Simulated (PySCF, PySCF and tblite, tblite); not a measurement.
# C7H9NOS: conformers and averaged spectra, part 4 of 4

PySCF and tblite. Atoms count from 0. The steps go on from the part before.

## 11. Shieldings, conformer 3: CAM-B3LYP/pcSseg-1 in cyclohexane

What the job is given:

```
{"job": {"xc": "CAM-B3LYP", "basis": "pcSseg-1", "solvent": "cyclohexane", "scf": {"max_cycle": 55}, "kind": "nmr", "pop": false}, "charge": 2, "multiplicity": 1}
C     -2.450813    -1.035463     1.289611
C     -1.432974    -0.945018     0.440428
C     -0.881829     0.325756    -0.014356
C     -1.618692     1.493763     0.324894
N     -2.204005     2.438868     0.605000
C      0.261912     0.478647    -0.709330
C      0.798641     1.784021    -1.184943
S      1.371494    -0.880562    -1.247064
C      2.234364    -0.951421     0.391162
O      0.621501    -2.129463    -1.350776
H     -2.930458    -0.164133     1.706869
H     -2.834274    -1.991911     1.599840
H     -0.968707    -1.831621     0.036092
H      1.881907     1.809110    -1.073194
H      0.360631     2.623104    -0.648494
H      0.578427     1.905771    -2.246788
H      1.517262    -1.213015     1.161506
H      2.998193    -1.719036     0.319085
H      2.687617     0.011853     0.592996
```

What it wrote:

```text
final grid: 160752 points
cycle   1  E = -798.8720357224  dE =  2.830e+00  |g| = 1.223e+00  |ddm| = 4.318e+00
cycle   2  E = -796.4643126825  dE =  2.408e+00  |g| = 3.264e+00  |ddm| = 4.192e+00
cycle   3  E = -799.1934588510  dE = -2.729e+00  |g| = 4.760e-01  |ddm| = 3.220e+00
cycle   4  E = -799.2194710974  dE = -2.601e-02  |g| = 4.148e-01  |ddm| = 8.853e-01
cycle   5  E = -799.2524555786  dE = -3.298e-02  |g| = 1.055e-01  |ddm| = 2.874e-01
cycle   6  E = -799.2544254433  dE = -1.970e-03  |g| = 5.606e-02  |ddm| = 9.331e-02
cycle   7  E = -799.2550379332  dE = -6.125e-04  |g| = 3.244e-02  |ddm| = 5.702e-02
cycle   8  E = -799.2553482993  dE = -3.104e-04  |g| = 1.334e-02  |ddm| = 4.077e-02
cycle   9  E = -799.2554466076  dE = -9.831e-05  |g| = 5.459e-03  |ddm| = 3.414e-02
cycle  10  E = -799.2554752026  dE = -2.860e-05  |g| = 2.618e-03  |ddm| = 1.873e-02
cycle  11  E = -799.2554840304  dE = -8.828e-06  |g| = 1.743e-03  |ddm| = 1.080e-02
cycle  12  E = -799.2554876015  dE = -3.571e-06  |g| = 4.263e-04  |ddm| = 8.922e-03
cycle  13  E = -799.2554880593  dE = -4.578e-07  |g| = 4.126e-04  |ddm| = 2.397e-03
cycle  14  E = -799.2554882293  dE = -1.701e-07  |g| = 2.036e-04  |ddm| = 1.322e-03
cycle  15  E = -799.2554882685  dE = -3.921e-08  |g| = 1.260e-04  |ddm| = 6.741e-04
cycle  16  E = -799.2554882812  dE = -1.264e-08  |g| = 5.097e-05  |ddm| = 4.370e-04
cycle  17  E = -799.2554882833  dE = -2.156e-09  |g| = 1.487e-05  |ddm| = 2.134e-04
cycle  18  E = -799.2554882837  dE = -3.674e-10  |g| = 7.814e-06  |ddm| = 7.420e-05
converged SCF energy = -799.2554882837

GIAO shielding tensors (ppm)
atom      isotropic    diamagn.    paramagn.     s11        s22        s33       span
  0 C      -82.310     251.639    -333.949   -252.866   -167.706    173.642    426.508
  1 C       59.591     253.815    -194.224   -109.752     71.489    217.035    326.787
  2 C       47.469     259.674    -212.205   -108.350    119.420    131.338    239.688
  3 C       76.427     262.565    -186.138    -39.535     -9.274    278.089    317.624
  4 N     -223.412     338.462    -561.874   -464.481   -270.872     65.116    529.597
  5 C     -294.942     272.732    -567.673   -874.511   -143.872    133.558   1008.069
  6 C      120.792     247.156    -126.365     60.406    127.658    174.312    113.906
  7 S     -214.894    1056.242   -1271.136   -511.767   -247.021    114.106    625.873
  8 C       81.127     253.910    -172.784     12.527     49.299    181.555    169.028
  9 O     -708.852     398.373   -1107.225  -2052.306   -369.575    295.325   2347.631
 10 H       20.881      27.684      -6.802     13.137     21.881     27.626     14.489
 11 H       20.581      25.093      -4.512     13.891     22.203     25.649     11.758
 12 H       19.534      32.441     -12.908     13.293     19.163     26.144     12.851
 13 H       24.977      27.959      -2.982     21.479     24.209     29.242      7.763
 14 H       27.481      29.433      -1.952     22.823     27.160     32.459      9.636
 15 H       26.670      25.510       1.161     22.118     25.022     32.870     10.751
 16 H       27.522      32.383      -4.861     25.494     26.737     30.335      4.841
 17 H       25.902      25.656       0.247     21.922     25.197     30.588      8.666
 18 H       26.110      29.813      -3.703     23.528     25.707     29.095      5.567
```

It took 70 s on 1 thread of Arm Neoverse V1, shared host; peak memory 1.4 GiB.

Key values: HOMO -14.78 eV, LUMO -11.17 eV.

The input is unsound on purpose (wrong charge), so these values are not to be used.

## 12. Boltzmann average: properties at CAM-B3LYP/pcSseg-1 in cyclohexane (faulty)

What the job is given:

```
{"job": {"study": "conf", "smiles": "C=C/C(C#N)=C(/C)[S@@](C)=O", "search": {"seed": 8277, "n_embed": 90, "ff_keep": 18, "window": 3.0, "nmax": 4, "temps": [150, 200, 250, 298.15, 400], "t_ref": 298.15, "order": 0.0005}, "level": {"nmr": {"xc": "CAM-B3LYP", "basis": "pcSseg-1", "solvent": "cyclohexane", "scf": {"max_cycle": 55}}, "alter": {"charge": 2}, "change": "wrong charge", "top": 3}, "kind": "conf"}, "charge": 2, "multiplicity": 1}
C      2.771667    -1.223845    -0.399051
C      1.607382    -0.639790    -0.660695
C      0.924099     0.252909     0.264618
C      1.603189     0.606627     1.458943
N      2.135181     0.897222     2.431908
C     -0.311639     0.749517     0.060766
C     -1.037909     1.682788     0.952206
S     -1.212674     0.284896    -1.471594
C     -1.923733    -1.245885    -0.705198
O     -2.322222     1.227994    -1.572264
H      3.283270    -1.075497     0.537886
H      3.249175    -1.871238    -1.113538
H      1.106845    -0.799751    -1.605555
H     -1.426033     1.159318     1.827944
H     -1.877398     2.108934     0.400474
H     -0.391651     2.484649     1.306270
H     -2.573931    -1.701589    -1.444962
H     -1.113520    -1.917488    -0.446457
H     -2.499901    -0.970522     0.170839
```

What it wrote:

```text
conformer  sym    E(xTB)   E(DFT)   G(298.15 K)  weight  dipole/D
    1     C1      0.000    0.000    0.000   0.6057    6.403
    2     C1      2.395    3.057    2.918   0.0044    5.923
    3     C1      2.197    0.189    0.261   0.3899    3.212

mean shielding (ppm) by class
class atoms           150 K      200 K      250 K   298.15 K      400 K
  0 C  0            -70.628    -71.431    -71.898    -72.127    -72.118
  1 C  1             61.959     61.779     61.622     61.451     60.976
  2 C  2             40.376     40.871     41.181     41.374     41.575
  3 C  3             75.605     75.662     75.694     75.708     75.703
  4 N  4           -240.253   -239.078   -238.342   -237.887   -237.421
  5 C  5           -322.156   -320.222   -318.908   -317.926   -316.217
  6 C  6            112.915    113.469    113.827    114.068    114.393
  7 S  7           -261.466   -258.194   -256.084   -254.677   -252.807
  8 C  8             75.448     75.848     76.108     76.285     76.533
  9 O  9           -710.161   -710.064   -709.987   -709.913   -709.728
 10 H  10             21.08     21.066     21.059     21.056     21.061
 11 H  11            20.985     20.957     20.941     20.933     20.935
 12 H  12            21.261      21.14     21.064     21.016     20.962
 13 H  13,14,15       26.18     26.194     26.203      26.21     26.221
 14 H  16,17,18      26.378     26.387     26.393     26.398     26.405
```

Wall time 3.5 min (1 thread of Arm Neoverse V1, shared host). This counts the runs that the step sums up.

The input of this level is altered on purpose: wrong charge. Its averages are a test of that setting.

Against the first level, at 298 K (shieldings, ppm; largest changes first):

| atoms | CAM-B3LYP/pcSseg-1 in cyclohexane | CAM-B3LYP/pcSseg-1 in cyclohexane (faulty) | change |
| --- | --- | --- | --- |
| O9 | 300.4 | -709.9 | -1010.3 |
| S7 | 185 | -255 | -440 |
| C5 | -2.1 | -317.9 | -315.8 |
| N4 | -54.5 | -237.9 | -183.4 |
| C0 | 53.9 | -72.1 | -126.0 |
| C6 | 176.0 | 114.1 | -61.9 |
| C8 | 137.1 | 76.3 | -60.8 |
| C2 | 63.2 | 41.4 | -21.9 |
| C1 | 49.0 | 61.5 | +12.5 |
| C3 | 64.0 | 75.7 | +11.7 |

Weights: from CAM-B3LYP/pcSseg-1 in cyclohexane energies 1: 94 %, 2: 0 %, 3: 6 %, 4: 0 %; from CAM-B3LYP/pcSseg-1 in cyclohexane energies 1: 61 %, 2: 0 %, 3: 39 % (with a dispersion term where the level has one and the same thermal terms, so they don't follow from the SCF energies alone). Times: 4.3 min and 3.5 min.

## 13. What came out

What follows sums up all 4 parts.

| quantity | value |
| --- | --- |
| conformers | 4; the first in weight is no. 1 (C1), 94 % at 298 K |
| root-mean-square dipole | 4.03 D |
| averaged ¹³C shifts (CAM-B3LYP/pcSseg-1 in cyclohexane) | 187.5, 136.5, 131.5, 122.2, 121.4, 48.4, 9.4 ppm |
| averaged ¹H shifts (CAM-B3LYP/pcSseg-1 in cyclohexane) | 6.75, 6.19, 5.84, 2.48, 2.33 ppm |

In words: At 298 K conformer 1 holds 94 % of the ensemble (100 % at 150 K, 88 % at 400 K). Among conformers over 5 %, H12 differs by 2.08 ppm, while the average moves by 0.23 ppm from 150 to 400 K. The level with a deliberate fault (wrong charge) differs from the sound values by up to 1010.3 ppm.
